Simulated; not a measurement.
# Zr3H2: one candidate structure, part 2 of 3

Aim: relax Zr3H2 from this start, tetradymite type (R-3m, No. 166), and see where it ends.

DFT PBE, scalar-relativistic, plane waves, PAW. The steps go on from the part before.

## 3. Coarse relaxation

The input, input.yaml:

```yaml
crystal:
  lattice:
    - [1.5666073239, 0.9044811601, 7.2620196166]
    - [-1.5666073239, 0.9044811601, 7.2620196166]
    - [0.0, -1.8089623203, 7.2620196166]
  atoms:
    - { symbol: Zr, position: [0.0, 0.0, 0.0] }
    - { symbol: Zr, position: [0.2095, 0.2095, 0.2095] }
    - { symbol: Zr, position: [0.7905, 0.7905, 0.7905] }
    - { symbol: H, position: [0.4, 0.4, 0.4] }
    - { symbol: H, position: [0.6, 0.6, 0.6] }
basis:
  ecutwfc: 420
kpoints:
  mp_grid: { grid: [6, 6, 6] }
hamiltonian:
  xc: pbe
scf:
  occupations: { method: gaussian, width: 0.1 }
  lower_state_search: "off"
output:
  forces: true
  stress: true
  eigenvalues: true
relax:
  adjacent_minimum: "off"
  f_tol: 0.04
  max_steps: 70
  cell: { stress_tol: 0.4 }
```

Started as:

```console
$ dft run input.yaml --threads 1 --pin off --max-ram 2560MiB --backend cpu --events-out ev --progress --plain --runs-dir out
```

Log:

```text
Warning: RAYON_NUM_THREADS=1 ignored (pool sized by the plan → 1); use --threads N
basis.fft_grid_basis auto: the FFT boxes are laid along the combinations [[1, 0, -1], [0, 1, -1], [0, 0, 1]] of the cell's own vectors, 3.133, 3.133 and 7.484 Å long. The dense box has 24×24×54 points. Along the cell's own vectors, as sized, it would have 54×54×54, 5.06 times as many. Of the 12 symmetry operations that the crystal satisfies within crystal.symmetry.tolerance (time reversal apart; of a slab, those that keep its plane) the dense box along the cell's own vectors carries 12, and the one as laid loses 8 of those. basis.fft_grid_basis: typed keeps the cell's own vectors: state it where this run's energies or levels are differenced outside the engine with another run's, or held beside a run that keeps those vectors.
Engine: dft, x86_64-unknown-linux-gnu
Pseudopotentials: kind: paw
Pseudopotential: Zr, paw, valence charge 12, recommended cutoff 420 eV (normal), Zr.paw
Pseudopotential: H, paw, valence charge 1, recommended cutoff 420 eV (normal), H.paw
Functional definition: PBE
  parameter kappa = 0.804
  parameter beta = 0.06672455060314922
  exchange = pbe_x(kappa = kappa, mu = beta*pi^2/3)
  correlation = pbe_c(beta = beta)
Crystal: 5 atoms, lattice volume = 61.740 Å³
Basis set: ecut = 420 eV, 1219 PW (Γ), FFT grids on a1−a3, a2−a3, a3, exchange–correlation on 48×48×108 points (8 copies of the dense FFT grid, shifted against one another)
Bands: 24, of which v1, the nominal top of the filled ones, is band 19 counted from 1 (18 counted from 0)
Symmetry: 12 space group operations
Space group: R-3m (ITA 166), of the structure as read, at distance tolerance 4.0e-5 Å
k-points: 32 of 216
Non-local potential: Zr, projectors of the file, l = 0: 3, l = 1: 2, l = 2: 2, l = 3: 2
Non-local potential: H, projectors of the file, l = 0: 2, l = 1: 1
PAW form: soft (Blöchl's): semilocal exchange-correlation on the pseudo side does not see the compensation charge
PAW one-centre angular grid: Zr, 590 points (default); XC on 64 Gauss nodes
PAW one-centre angular grid: H, 110 points (default); XC on 64 Gauss nodes
Initial density: superposition of atomic densities (neutral atoms: chi_scale 0, normalization atom), corrected by the library's trained network
Initial wavefunctions: pseudopotential atomic-orbital guess
Functional: x = pbe(κ = 0.804, μ = 0.2195149727645171), c = pbe(β = 0.06672455060314922)
SCF iter   1: F=—  HF=-12582.207282 eV  |F-HF|=—  |Δ(HF+E_count)|=         —  Δρ=8.60e-3  dr2=2.13e-1  ethr=1.77e-3  ⟨swp⟩=4.5  Hψ=2887  notcnv=0
preconditioner: auto → Kerker (q_TF=auto, 2.516 Å⁻¹)  [metal: Δε(μ)=0.008 eV  Ē_g=4.418 eV  σ=0.100 eV  W_gap=0.04  n_scr=16 (ndim 8)  ℏωp=17.7 eV  f_vac=0.000  D(μ)=4.00/eV (n_scr^D=42)]
SCF iter   2: F=—  HF=-12582.197839 eV  |F-HF|=—  |Δ(HF+E_count)|=   9.44e-3  Δρ=3.20e-3  dr2=6.15e-3  ethr=5.60e-4  ⟨swp⟩=1.0  Hψ=1025  notcnv=0
SCF iter   3: F=—  HF=-12582.198090 eV  |F-HF|=—  |Δ(HF+E_count)|=   2.52e-4  Δρ=1.68e-3  dr2=1.45e-3  ethr=1.62e-5  ⟨swp⟩=1.0  Hψ=766  notcnv=0
SCF iter   4: F=—  HF=-12582.197926 eV  |F-HF|=—  |Δ(HF+E_count)|=   1.65e-4  Δρ=2.18e-4  dr2=3.22e-5  ethr=3.82e-6  ⟨swp⟩=2.5  Hψ=1220  notcnv=0
SCF iter   5: F=—  HF=-12582.197926 eV  |F-HF|=—  |Δ(HF+E_count)|=   1.91e-7  Δρ=4.61e-5  dr2=3.13e-6  ethr=8.48e-8  ⟨swp⟩=2.1  Hψ=950  notcnv=0
SCF iter   6: F=-12582.197926 eV  HF=-12582.197926 eV  |F-HF|=1.19e-8  |Δ(HF+E_count)|=   1.46e-7  Δρ=7.98e-6  dr2=3.73e-8  ethr=2.63e-10  ⟨swp⟩=3.3  Hψ=2928  notcnv=0
SCF 1 converged in 6 iterations: F = -12582.197926 eV  dr2 = 3.73e-8
relax step   1: F+E_penalty+E_count = -12582.19792585 eV  Δ(F+E_penalty+E_count) = +0.000e0 eV  max|allowed force component| = 5.179e0 eV/Å  Δτ_max = 0.0000 Å  P = +25.516 GPa  Ω = 61.740 Å³  (6 SCF iters, dr2 threshold 1.00e-7 eV, accepted)
Crystal: 5 atoms, lattice volume = 68.327 Å³
Basis set: ecut = 420 eV, 1345 PW (Γ), FFT grids on a1−a3, a2−a3, a3, exchange–correlation on 48×48×108 points (8 copies of the dense FFT grid, shifted against one another)
Initial density: handed on by an earlier stage of this run
Initial wavefunctions: those handed on with the density
SCF iter   1: F=—  HF=-12584.647226 eV  |F-HF|=—  |Δ(HF+E_count)|=         —  Δρ=3.78e-2  dr2=8.46e0  ethr=3.10e-3  ⟨swp⟩=8.1  Hψ=3724  notcnv=0
preconditioner: auto → Kerker (q_TF=auto, 2.474 Å⁻¹)  [metal: Δε(μ)=0.043 eV  Ē_g=4.197 eV  σ=0.100 eV  W_gap=0.24  n_scr=16 (ndim 8)  ℏωp=16.8 eV  f_vac=0.000  D(μ)=4.73/eV (n_scr^D=44)]
SCF iter   2: F=—  HF=-12584.107795 eV  |F-HF|=—  |Δ(HF+E_count)|=   5.39e-1  Δρ=1.25e-2  dr2=4.50e-1  ethr=3.10e-3  ⟨swp⟩=2.2  Hψ=1208  notcnv=0  defer=3
SCF iter   3: F=—  HF=-12584.054740 eV  |F-HF|=—  |Δ(HF+E_count)|=   5.31e-2  Δρ=6.58e-3  dr2=6.57e-2  ethr=1.18e-3  ⟨swp⟩=1.4  Hψ=786  notcnv=0  defer=3
SCF iter   4: F=—  HF=-12584.037389 eV  |F-HF|=—  |Δ(HF+E_count)|=   1.74e-2  Δρ=1.11e-3  dr2=1.14e-3  ethr=1.73e-4  ⟨swp⟩=2.3  Hψ=1223  notcnv=0  defer=3
SCF iter   5: F=—  HF=-12584.037301 eV  |F-HF|=—  |Δ(HF+E_count)|=   8.73e-5  Δρ=2.02e-4  dr2=1.29e-4  ethr=3.01e-6  ⟨swp⟩=1.9  Hψ=971  notcnv=0  defer=3
SCF iter   6: F=—  HF=-12584.037290 eV  |F-HF|=—  |Δ(HF+E_count)|=   1.08e-5  Δρ=4.59e-5  dr2=3.57e-6  ethr=3.39e-7  ⟨swp⟩=1.2  Hψ=774  notcnv=0  defer=3
SCF iter   7: F=-12584.037290 eV  HF=-12584.037290 eV  |F-HF|=3.59e-8  |Δ(HF+E_count)|=   6.32e-7  Δρ=9.11e-6  dr2=8.16e-8  ethr=1.32e-9  ⟨swp⟩=6.0  Hψ=3409  notcnv=0
SCF 2 converged in 7 iterations: F = -12584.037290 eV  dr2 = 8.16e-8
relax step   2: F+E_penalty+E_count = -12584.03728980 eV  Δ(F+E_penalty+E_count) = -1.839e0 eV  max|allowed force component| = 6.788e-1 eV/Å  Δτ_max = 0.1951 Å  P = +7.655 GPa  Ω = 68.327 Å³  energy of the carried Pulay correction = -3.672e-3 eV  (7 SCF iters, dr2 threshold 5.00e-7 eV, accepted)
Crystal: 5 atoms, lattice volume = 71.894 Å³
Basis set: ecut = 420 eV, 1461 PW (Γ), FFT grids on a1−a3, a2−a3, a3, exchange–correlation on 48×48×108 points (8 copies of the dense FFT grid, shifted against one another)
iter 1 solved again at ethr=1.38e-3 eV; its pass at ethr=3.10e-3 eV (dr2=5.25e-1 eV) is discarded
SCF iter   1: F=—  HF=-12584.372190 eV  |F-HF|=—  |Δ(HF+E_count)|=         —  Δρ=1.24e-2  dr2=5.26e-1  ethr=1.38e-3  ⟨swp⟩=1.0  Hψ=4642  notcnv=0
preconditioner: auto → Kerker (q_TF=auto, 2.453 Å⁻¹)  [metal: Δε(μ)=0.005 eV  Ē_g=4.024 eV  σ=0.100 eV  W_gap=0.03  n_scr=18 (ndim 8)  ℏωp=16.4 eV  f_vac=0.000  D(μ)=5.25/eV (n_scr^D=50)]
SCF iter   2: F=—  HF=-12584.339124 eV  |F-HF|=—  |Δ(HF+E_count)|=   3.31e-2  Δρ=6.78e-3  dr2=1.37e-1  ethr=1.38e-3  ⟨swp⟩=1.0  Hψ=768  notcnv=0
SCF iter   3: F=—  HF=-12584.326377 eV  |F-HF|=—  |Δ(HF+E_count)|=   1.27e-2  Δρ=9.92e-4  dr2=6.89e-4  ethr=3.59e-4  ⟨swp⟩=1.5  Hψ=810  notcnv=0
SCF iter   4: F=—  HF=-12584.326361 eV  |F-HF|=—  |Δ(HF+E_count)|=   1.54e-5  Δρ=1.32e-4  dr2=1.19e-5  ethr=1.81e-6  ⟨swp⟩=2.1  Hψ=974  notcnv=0
SCF iter   5: F=—  HF=-12584.326358 eV  |F-HF|=—  |Δ(HF+E_count)|=   3.04e-6  Δρ=2.64e-5  dr2=3.66e-7  ethr=3.14e-8  ⟨swp⟩=2.5  Hψ=1002  notcnv=0
SCF iter   6: F=-12584.326358 eV  HF=-12584.326358 eV  |F-HF|=4.48e-9  |Δ(HF+E_count)|=   1.10e-7  Δρ=3.55e-6  dr2=1.11e-8  ethr=9.62e-10  ⟨swp⟩=3.3  Hψ=2659  notcnv=0
SCF 3 converged in 6 iterations: F = -12584.326358 eV  dr2 = 1.11e-8
relax step   3: F+E_penalty+E_count = -12584.32635842 eV  Δ(F+E_penalty+E_count) = -2.891e-1 eV  max|allowed force component| = 2.280e-1 eV/Å  Δτ_max = 0.1397 Å  P = +0.337 GPa  Ω = 71.894 Å³  energy of the carried Pulay correction = -5.510e-3 eV  (6 SCF iters, dr2 threshold 5.00e-7 eV, accepted)
Crystal: 5 atoms, lattice volume = 71.676 Å³
Basis set: ecut = 420 eV, 1437 PW (Γ), FFT grids on a1−a3, a2−a3, a3, exchange–correlation on 48×48×108 points (8 copies of the dense FFT grid, shifted against one another)
iter 1 solved again at ethr=6.10e-4 eV; its pass at ethr=3.10e-3 eV (dr2=2.32e-1 eV) is discarded
SCF iter   1: F=—  HF=-12584.391019 eV  |F-HF|=—  |Δ(HF+E_count)|=         —  Δρ=7.93e-3  dr2=2.32e-1  ethr=6.10e-4  ⟨swp⟩=1.0  Hψ=4463  notcnv=0
preconditioner: auto → Kerker (q_TF=auto, 2.454 Å⁻¹)  [metal: Δε(μ)=0.026 eV  Ē_g=4.060 eV  σ=0.100 eV  W_gap=0.14  n_scr=18 (ndim 8)  ℏωp=16.4 eV  f_vac=0.000  D(μ)=4.74/eV (n_scr^D=50)]
SCF iter   2: F=—  HF=-12584.377922 eV  |F-HF|=—  |Δ(HF+E_count)|=   1.31e-2  Δρ=4.33e-3  dr2=5.61e-2  ethr=6.10e-4  ⟨swp⟩=1.0  Hψ=768  notcnv=0
SCF iter   3: F=—  HF=-12584.373106 eV  |F-HF|=—  |Δ(HF+E_count)|=   4.82e-3  Δρ=7.10e-4  dr2=3.35e-4  ethr=1.48e-4  ⟨swp⟩=1.1  Hψ=771  notcnv=0
SCF iter   4: F=—  HF=-12584.373064 eV  |F-HF|=—  |Δ(HF+E_count)|=   4.20e-5  Δρ=9.63e-5  dr2=7.54e-6  ethr=8.83e-7  ⟨swp⟩=2.1  Hψ=957  notcnv=0
iter 5 did not close the SCF: its close was put off for the readings that it lacked (scf_convergence_deferred on its scf_iter line)
SCF iter   5: F=-12584.373064 eV  HF=-12584.373065 eV  |F-HF|=1.01e-7  |Δ(HF+E_count)|=   4.42e-7  Δρ=1.79e-5  dr2=2.73e-7  ethr=1.98e-8  ⟨swp⟩=2.1  Hψ=912  notcnv=0
SCF iter   6: F=-12584.373065 eV  HF=-12584.373065 eV  |F-HF|=1.87e-9  |Δ(HF+E_count)|=   1.77e-8  Δρ=3.00e-6  dr2=6.91e-9  ethr=7.19e-10  ⟨swp⟩=2.7  Hψ=2513  notcnv=0
SCF 4 converged in 6 iterations: F = -12584.373065 eV  dr2 = 6.91e-9
relax step   4: F+E_penalty+E_count = -12584.37306454 eV  Δ(F+E_penalty+E_count) = -4.671e-2 eV  max|allowed force component| = 1.015e-1 eV/Å  Δτ_max = 0.0922 Å  P = +0.400 GPa  Ω = 71.676 Å³  energy of the carried Pulay correction = -5.400e-3 eV  (6 SCF iters, dr2 threshold 5.00e-7 eV, accepted)
Crystal: 5 atoms, lattice volume = 72.031 Å³
iter 1 solved again at ethr=6.83e-6 eV; its pass at ethr=3.10e-3 eV (dr2=2.60e-3 eV) is discarded
SCF iter   1: F=—  HF=-12584.375617 eV  |F-HF|=—  |Δ(HF+E_count)|=         —  Δρ=1.03e-3  dr2=2.55e-3  ethr=6.83e-6  ⟨swp⟩=1.6  Hψ=4231  notcnv=0
preconditioner: auto → Kerker (q_TF=auto, 2.452 Å⁻¹)  [metal: Δε(μ)=0.015 eV  Ē_g=4.031 eV  σ=0.100 eV  W_gap=0.08  n_scr=18 (ndim 8)  ℏωp=16.4 eV  f_vac=0.000  D(μ)=4.72/eV (n_scr^D=50)]
SCF iter   2: F=—  HF=-12584.375376 eV  |F-HF|=—  |Δ(HF+E_count)|=   2.40e-4  Δρ=6.06e-4  dr2=8.21e-4  ethr=6.72e-6  ⟨swp⟩=1.0  Hψ=768  notcnv=0
SCF iter   3: F=—  HF=-12584.375240 eV  |F-HF|=—  |Δ(HF+E_count)|=   1.36e-4  Δρ=7.97e-5  dr2=6.43e-6  ethr=2.16e-6  ⟨swp⟩=1.9  Hψ=879  notcnv=0
SCF iter   4: F=—  HF=-12584.375248 eV  |F-HF|=—  |Δ(HF+E_count)|=   7.51e-6  Δρ=1.43e-5  dr2=1.36e-7  ethr=1.69e-8  ⟨swp⟩=2.1  Hψ=947  notcnv=0
iter 5 did not close the SCF: its close was put off for the readings that it lacked (scf_convergence_deferred on its scf_iter line)
SCF iter   5: F=-12584.375248 eV  HF=-12584.375248 eV  |F-HF|=1.43e-9  |Δ(HF+E_count)|=   2.53e-9  Δρ=2.63e-6  dr2=5.87e-9  ethr=3.59e-10  ⟨swp⟩=2.3  Hψ=999  notcnv=0
SCF iter   6: F=-12584.375248 eV  HF=-12584.375248 eV  |F-HF|=3.46e-11  |Δ(HF+E_count)|=  6.20e-10  Δρ=4.58e-7  dr2=1.52e-10  ethr=1.54e-11  ⟨swp⟩=1.6  Hψ=2034  notcnv=0
SCF 5 converged in 6 iterations: F = -12584.375248 eV  dr2 = 1.52e-10
relax step   5: F+E_penalty+E_count = -12584.37524780 eV  Δ(F+E_penalty+E_count) = -2.183e-3 eV  max|allowed force component| = 3.651e-2 eV/Å  Δτ_max = 0.0060 Å  P = -0.231 GPa  Ω = 72.031 Å³  energy of the carried Pulay correction = -5.579e-3 eV  (6 SCF iters, dr2 threshold 5.00e-7 eV, accepted)
Basis set: ecut = 420 eV, 1437 PW (Γ), FFT grids on a1−a3, a2−a3, a3, exchange–correlation on 48×48×120 points (8 copies of the dense FFT grid, shifted against one another)
Initial wavefunctions: pseudopotential atomic-orbital guess (no wavefunctions were taken with the density)
iter 1 solved again at ethr=8.50e-8 eV; its pass at ethr=3.10e-3 eV (dr2=3.23e-5 eV) is discarded
SCF iter   1: F=—  HF=-12584.382838 eV  |F-HF|=—  |Δ(HF+E_count)|=         —  Δρ=5.04e-4  dr2=1.58e-5  ethr=8.50e-8  ⟨swp⟩=3.0  Hψ=5091  notcnv=0
preconditioner: auto → Kerker (q_TF=auto, 2.452 Å⁻¹)  [metal: Δε(μ)=0.016 eV  Ē_g=4.034 eV  σ=0.100 eV  W_gap=0.09  n_scr=18 (ndim 8)  ℏωp=16.4 eV  f_vac=0.000  D(μ)=4.75/eV (n_scr^D=50)]
SCF iter   2: F=—  HF=-12584.383032 eV  |F-HF|=—  |Δ(HF+E_count)|=   1.94e-4  Δρ=2.65e-4  dr2=4.40e-6  ethr=4.16e-8  ⟨swp⟩=2.0  Hψ=836  notcnv=0
SCF iter   3: F=—  HF=-12584.383102 eV  |F-HF|=—  |Δ(HF+E_count)|=   7.01e-5  Δρ=7.04e-6  dr2=8.31e-9  ethr=1.16e-8  ⟨swp⟩=2.1  Hψ=989  notcnv=0
SCF iter   4: F=—  HF=-12584.383102 eV  |F-HF|=—  |Δ(HF+E_count)|=   1.54e-7  Δρ=8.00e-7  dr2=3.04e-10  ethr=2.19e-11  ⟨swp⟩=2.1  Hψ=1358  notcnv=0
iter 5 did not close the SCF: its close was put off for the readings that it lacked (scf_convergence_deferred on its scf_iter line)
SCF iter   5: F=-12584.383102 eV  HF=-12584.383102 eV  |F-HF|=1.82e-12  |Δ(HF+E_count)|=  1.20e-10  Δρ=1.43e-7  dr2=1.36e-11  ethr=1.00e-12  ⟨swp⟩=2.4  Hψ=1051  notcnv=0
SCF iter   6: F=-12584.383102 eV  HF=-12584.383102 eV  |F-HF|=3.64e-12  |Δ(HF+E_count)|=  1.82e-12  Δρ=2.92e-8  dr2=6.29e-13  ethr=1.00e-12  ⟨swp⟩=1.0  Hψ=1664  notcnv=0
SCF 6 converged in 6 iterations: F = -12584.383102 eV  dr2 = 6.29e-13
relax step   6: F+E_penalty+E_count = -12584.38310240 eV  Δ(F+E_penalty+E_count) = -7.855e-3 eV  max|allowed force component| = 3.753e-2 eV/Å  Δτ_max = 0.0000 Å  P = -0.167 GPa  Ω = 72.031 Å³  stress off target by 2.27e-1 GPa  SCF on the basis re-selected at this cell (its energy is not comparable with the rows above)  (6 SCF iters)
basis re-selected at this cell: Δ(F+E_penalty+E_count) = -7.855e-3 eV, ΔP = +0.064 GPa vs the last step (what re-selecting the basis moved, of the pressure what is left beyond the Pulay correction that the steps carried, after the strain that the cell walked since its last selection, with what the two solves' SCF thresholds leave and, on support functions, any second-order correction that the steps lacked; it is no measure of the basis error at this ecutwfc). The dense FFT grid was sized anew with the basis: this SCF ran on 24×24×60 points, the steps before it on 24×24×54, so part of this shift can come from that change (see relax.cell in the input reference). This SCF's stress stands 2.27e-1 GPa from its target on what of the cell is left free (relax.cell.stress_tol is 4.00e-1 GPa) and its largest allowed force component is 3.75e-2 eV/Å (relax.f_tol is 4.00e-2 eV/Å): within both
SCF converged after 6 iterations
Free energy (F): -12584.383102 eV
Harris-Foulkes:  -12584.383102 eV  (|F-HF|=3.64e-12)
Internal energy: -12584.359359 eV  (E = F + TS)
E sigma→0 (E₀):  -12584.371231 eV
Entropy (-TS):   -0.023744 eV (-4.749 meV/atom)
Fermi energy:    14.038015 eV
--- Per-component energies (eV) ---
  E_band       = -277.825079
  E_kinetic    = 1028.115052
  E_local      = -1849.571260  (includes V_loc(G=0)·N_el)
  E_nonlocal   = 243.469121
  E_hartree    = 570.299406
  E_xc         = -504.180457
  E_vxc        = -597.794137  (∫ρ·V_xc dr)
  E_paw        = -8863.261970  (= ΣΔE_a)
  E_vpaw       = -242.640533  (= ΣTr[D̂ρ^β])
  E_aug_tail   = -0.002127  (compensation charges beyond the density's cutoff)
  E_ewald      = -3209.227124
  E_smearing   = -0.023744  (= −TS)
  E_closure    = 0.000000  (closes the sum)
  Σ components = -12584.383102   (vs F -12584.383102, Δ=0.00e0)
--- Forces (eV/Å), atoms counted from 1 ---
  atom   1  Zr     0.00000000     0.00000000    -0.00000000
  atom   2  Zr    -0.00000000     0.00000000    -0.03752892
  atom   3  Zr     0.00000000    -0.00000000     0.03752892
  atom   4  H      0.00000000     0.00000000    -0.00443928
  atom   5  H     -0.00000000    -0.00000000     0.00443928
  max |Σ_I F_I| component: 6.07e-18 eV/Å
--- Stress (GPa, compression-positive) ---
       -0.227135       0.000000      -0.000000
        0.000000      -0.227135      -0.000000
       -0.000000      -0.000000      -0.045663
  P = ⅓ Tr σ = -0.1666 GPa (-1.666 kbar)
--- Band table (eV; the first three rows and the last of 32) ---
  k-point 0: bands = ["-34.7289", "-34.6547", "-34.6264", "-13.0093", "-13.0013", "-12.3805", "-12.3805", "-12.3535", "-12.3535", "-12.3372", "-12.2797", "-12.2797", "5.8482", "7.9946", "10.1537", "12.1496", "13.4092", "14.5394", "14.5394", "14.6412", "14.9694", "14.9694", "15.3248", "15.3248"]
  k-point 1: bands = ["-34.6987", "-34.6349", "-34.6069", "-13.0030", "-12.9399", "-12.5688", "-12.5062", "-12.4745", "-12.4305", "-12.4023", "-12.3559", "-12.3109", "6.4526", "8.0058", "10.8461", "12.3543", "13.0500", "13.7624", "14.0322", "14.8144", "15.1530", "15.1673", "15.6376", "15.7047"]
  k-point 2: bands = ["-34.6346", "-34.5944", "-34.5713", "-13.0457", "-13.0260", "-12.9126", "-12.7260", "-12.6371", "-12.5247", "-12.4984", "-12.4236", "-12.3769", "7.4895", "8.0628", "11.5369", "11.9358", "12.4739", "13.1207", "14.1497", "14.5176", "14.7026", "14.9138", "16.5338", "17.0372"]
  k-point 31: bands = ["-34.7040", "-34.6975", "-34.6086", "-13.2119", "-12.6067", "-12.5307", "-12.3935", "-12.3935", "-12.3298", "-12.3298", "-12.2903", "-12.2903", "6.0820", "7.4544", "10.8051", "11.7100", "13.7573", "14.3354", "14.6353", "14.6353", "14.9261", "14.9261", "15.1596", "15.1596"]
--- Relaxed structure (5 steps of the walk, 5 accepted, 1 SCFs on fresh bases) ---
  F+E_penalty+E_count = -12584.38310240 eV   max|allowed force component| = 3.753e-2 eV/Å   (the final SCF, on the basis selected at the relaxed cell)
  cell:  # Å, volume = 72.0313 Å³
    - [1.605438422511285, 0.9269003053857441, 8.067580901038488]
    - [-1.605438422511285, 0.9269003053857441, 8.067580901038488]
    - [-2.0737966983719103e-34, -1.8538006108270335, 8.067580901032105]
  atoms:
    - { symbol: Zr, position: [1.9918789466832978e-19, 1.9918789466832964e-19, 1.9918789466299306e-19] }
    - { symbol: Zr, position: [0.2204680182392228, 0.2204680182392228, 0.22046801823922285] }
    - { symbol: Zr, position: [0.7795319817607774, 0.7795319817607774, 0.7795319817607774] }
    - { symbol: H, position: [0.3866031440558058, 0.3866031440558058, 0.3866031440558058] }
    - { symbol: H, position: [0.6133968559441942, 0.6133968559441942, 0.6133968559441942] }
```

Run time: 9.3 s. Hardware: 1 thread of Intel Xeon 6975P-C (Granite Rapids), shared host; peak memory 0.41 GiB.

The steps of the relaxation:

```
step  energy from step 1 (eV/cell)  largest force component (eV/Å)  pressure (GPa)  volume (Å³)
   1                        0.0000                          5.1794           25.52        61.74
   2                       -1.8394                          0.6788            7.66        68.33
   3                       -2.1284                          0.2280            0.34        71.89
   4                       -2.1751                          0.1015            0.40        71.68
   5                       -2.1773                          0.0365           -0.23        72.03
   6                       -2.1852                          0.0375           -0.17        72.03
```

Step 1 is the start. Step 6 repeats the geometry before it on a plane-wave basis chosen anew for that cell, so its energy need not be comparable with the rows above.

Lengths and angles in the start's conventional setting:

|  | before | after | change |
| --- | --- | --- | --- |
| a (Å) | 3.133 | 3.211 | +2.5 % |
| b (Å) | 3.133 | 3.211 | +2.5 % |
| c (Å) | 21.786 | 24.203 | +11.1 % |
| volume (Å³/atom) | 12.35 | 14.41 | +16.7 % |
| shortest distance (Å) | 2.196 | 2.258 | +2.8 % |
| space group (0.01 Å) | R-3m | R-3m | same |

The run keeps the 12 symmetry operations of the start, so it could not have lowered the symmetry.

(Part 2 of 3 ends here.)
